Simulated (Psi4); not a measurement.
# InN2H5 (SMILES [NH2][InH][NH2]): MP3/def2-SVP (core potential)

What is the energy change on altering one bond length of InN2H5 at MP3/def2-SVP (core potential)? 

Program for the calculation: Psi4 1.11.

9 further runs of the same task are left out: 7 that didn't finish, 2 set aside as unsound or not needed. Runs told in other sessions of the task aren't counted.

### 1 The structure to begin with

The species is InN2H5 (8 atoms), meant as a singlet with charge 0. As SMILES, `[NH2][InH][NH2]`. The shape is that of a PBE0-D4/def2-TZVP optimisation.

Bond lengths: N1–In2 2.018 Å, In2–N3 2.018 Å, N1–H4 1.008 Å, N1–H5 1.008 Å, In2–H6 1.703 Å, N3–H7 1.008 Å, N3–H8 1.008 Å. Angles: N1–In2–N3 112.7°, N1–In2–H6 123.6°, N3–In2–H6 123.6°, In2–N1–H4 119.3°, In2–N1–H5 119.7°, In2–N3–H7 119.7°, In2–N3–H8 119.3°, H4–N1–H5 109.6°, H7–N3–H8 109.6°.

### 2 A single-point energy at MP3/def2-SVP (core potential)

Input file h5inn2.xyz:

```xyz
8
H5InN2
N     -0.969700     0.858000    -1.127000
In     0.248000     0.564800     0.455500
N      0.742700    -1.375200     0.709600
H     -1.482100     0.076800    -1.506600
H     -1.538200     1.689200    -1.171800
H      0.799000     1.819200     1.467500
H      1.570900    -1.614700     1.231800
H      0.629500    -2.018100    -0.059000
```

Input file calc.py:

```python
import psi4

psi4.set_memory(2200000000)
psi4.set_num_threads(1)
psi4.core.set_output_file('output.dat', False)

with open('h5inn2.xyz') as f:
    atoms = ''.join(f.readlines()[2:])
mol = psi4.geometry('0 1\n' + atoms + 'symmetry c1')

psi4.set_options({
    'puream': True,
    'e_convergence': 1e-09,
    'd_convergence': 1e-08,
    'scf_type': 'pk',
    'num_frozen_docc': 6,
    'mp_type': 'conv',
})

result, w = psi4.energy("mp3/def2-SVP", molecule=mol, return_wfn=True)
print(f'total energy {result:.8f} hartree = {result * 27.211386:.5f} eV')
```

Launch:

```console
$ python calc.py
```

output.dat:

```text
[...]
    !!!  WARNING: ECP capability is in beta. Please check occupations closely.  !!!
[...]
  Running in c1 symmetry.
[...]
  Nuclear repulsion =  130.554365533382651
[...]
  Multiplicity = 1
[...]
  Nalpha       = 20
  Nbeta        = 20
[...]
    Number of basis functions: 79
[...]
   @RHF iter   1:  -300.68076467747079   -1.68991e+00   8.88724e-03 ADIIS/DIIS
[...]
   @RHF iter  12:  -300.91597736905942   -3.75167e-12   3.29625e-09 DIIS
[...]
    Orbital Energies [Eh]
    ---------------------
    Doubly Occupied:
       1A    -15.513507     2A    -15.513484     3A     -5.368832
       4A     -3.630164     5A     -3.622818     6A     -3.622658
       7A     -1.086328     8A     -1.084774     9A     -1.015356
      10A     -1.014258    11A     -1.012433    12A     -0.998758
      13A     -0.985284    14A     -0.615305    15A     -0.608786
      16A     -0.570420    17A     -0.470381    18A     -0.432215
      19A     -0.382231    20A     -0.365295
[...]
  @RHF Final Energy:  -300.91597736905942
   => Energetics <=
    Nuclear Repulsion Energy =            130.5543655333826507
    One-Electron Energy =                -747.1141096580481644
    Two-Electron Energy =                 315.6437667556060660
    Total Energy =                       -300.9159773690594193
[...]
 Multipole Moments:
 ------------------------------------------------------------------------------------
     Multipole            Electronic (a.u.)      Nuclear  (a.u.)        Total (a.u.)
 ------------------------------------------------------------------------------------
 L = 1.  Multiply by 2.5417464519 to convert [e a0] to [Debye]
 Dipole X            :          6.1245558           -6.1248192           -0.0002634
 Dipole Y            :         13.9503413          -13.9501560            0.0001852
 Dipole Z            :         11.2523230          -11.2518796            0.0004433
 Magnitude           :                                                    0.0005479
[...]
	SCS-MP2 Total Energy (a.u.)        :  -301.35490236331464
	SOS-MP2 Total Energy (a.u.)        :  -301.35202429902904
[...]
	SOS-PI-MP2 Total Energy (a.u.)     :  -301.38556637056519
[...]
	MP2 Total Energy (a.u.)            :  -301.36065849188589
[...]
	SCS-MP3 Total Energy (a.u.)        :  -301.35994319386612
[...]
	MP3 Total Energy (a.u.)            :  -301.38082181409175
[...]
```

The script printed:

```text
total energy -301.38082181 hartree = -8200.98988 eV
```

It took 4.5 s on 1 thread of AMD EPYC 9R45 (Zen 5), shared host; peak memory 0.42 GiB.

### 3 The distorted shape, same level

Input file h5inn2.dat:

```
memory 2200 MB

molecule {
  0 1
  N     -1.943841     1.092556    -2.392976
  In     0.248000     0.564800     0.455500
  N      0.742700    -1.375200     0.709600
  H     -2.456241     0.311356    -2.772576
  H     -2.512341     1.923756    -2.437776
  H      0.799000     1.819200     1.467500
  H      1.570900    -1.614700     1.231800
  H      0.629500    -2.018100    -0.059000
  symmetry c1
}

set {
  basis           def2-SVP
  puream          true
  e_convergence   1e-09
  d_convergence   1e-08
  scf_type        pk
  num_frozen_docc 6
  mp_type         conv
}

energy("mp3")
```

Launch:

```console
$ psi4 -n 1 h5inn2.dat h5inn2.out
```

h5inn2.out:

```text
[...]
    !!!  WARNING: ECP capability is in beta. Please check occupations closely.  !!!
[...]
  Running in c1 symmetry.
[...]
  Nuclear repulsion =  106.441092483313668
[...]
  Multiplicity = 1
[...]
  Nalpha       = 20
  Nbeta        = 20
[...]
    Number of basis functions: 79
[...]
   @RHF iter   1:  -300.41638106061413   -1.78668e+00   9.58403e-03 ADIIS/DIIS
[...]
   @RHF iter  15:  -300.74328454060799   -1.43814e-11   9.37364e-09 DIIS
[...]
    Orbital Energies [Eh]
    ---------------------
    Doubly Occupied:
       1A    -15.558324     2A    -15.477715     3A     -5.439669
       4A     -3.699654     5A     -3.694950     6A     -3.691282
       7A     -1.133814     8A     -1.084581     9A     -1.082887
      10A     -1.078981    11A     -1.077936    12A     -1.048786
      13A     -0.985239    14A     -0.650359    15A     -0.585692
      16A     -0.549702    17A     -0.484554    18A     -0.412434
      19A     -0.365112    20A     -0.247280
[...]
  @RHF Final Energy:  -300.74328454060799
   => Energetics <=
    Nuclear Repulsion Energy =            106.4410924833136676
    One-Electron Energy =                -697.6708530726467643
    Two-Electron Energy =                 290.4864760487250805
    Total Energy =                       -300.7432845406079878
[...]
 Multipole Moments:
 ------------------------------------------------------------------------------------
     Multipole            Electronic (a.u.)      Nuclear  (a.u.)        Total (a.u.)
 ------------------------------------------------------------------------------------
 L = 1.  Multiply by 2.5417464519 to convert [e a0] to [Debye]
 Dipole X            :         15.9360931          -14.7200273            1.2160658
 Dipole Y            :         11.4997792          -11.8805813           -0.3808021
 Dipole Z            :         23.8436113          -22.4220563            1.4215550
 Magnitude           :                                                    1.9090953
[...]
	SCS-MP2 Total Energy (a.u.)        :  -301.21126140079906
	SOS-MP2 Total Energy (a.u.)        :  -301.21071432495245
[...]
	SOS-PI-MP2 Total Energy (a.u.)     :  -301.24667046220975
[...]
	MP2 Total Energy (a.u.)            :  -301.21235555249217
[...]
	SCS-MP3 Total Energy (a.u.)        :  -301.21585153540912
[...]
	MP3 Total Energy (a.u.)            :  -301.23071609093239
[...]
```

Run time: 4.2 s. Hardware: 1 thread of AMD EPYC 9R45 (Zen 5), shared host; peak memory 0.42 GiB.

### 4 What came out

At MP3/def2-SVP (core potential), 6 core orbitals frozen:

| quantity | value |
| --- | --- |
| first shape: total energy | -301.38082 Eh |
| first shape: HOMO energy (Hartree–Fock orbitals) | -9.94 eV |
| first shape: LUMO energy (Hartree–Fock orbitals) | 2.17 eV |
| first shape: HOMO–LUMO gap (Hartree–Fock orbitals) | 12.11 eV |
| first shape: correlation energy (6 core orbitals frozen) | -464.8 mEh |
| distorted shape: total energy | -301.23072 Eh |
| distorted shape: HOMO energy (Hartree–Fock orbitals) | -6.73 eV |
| distorted shape: LUMO energy (Hartree–Fock orbitals) | -0.23 eV |
| distorted shape: HOMO–LUMO gap (Hartree–Fock orbitals) | 6.50 eV |
| distorted shape: correlation energy (6 core orbitals frozen) | -487.4 mEh |
| energy change with the N1–In2 bond stretched from 2.018 to 3.633 Å | 4.085 eV |

**Reading.** With the N1–In2 bond stretched from 2.018 to 3.633 Å the energy rises by 4.08 eV (94 kcal/mol). The first shape isn't relaxed at this level, so the change isn't measured from a minimum. A restricted reference can't describe the breaking bond well at this length.
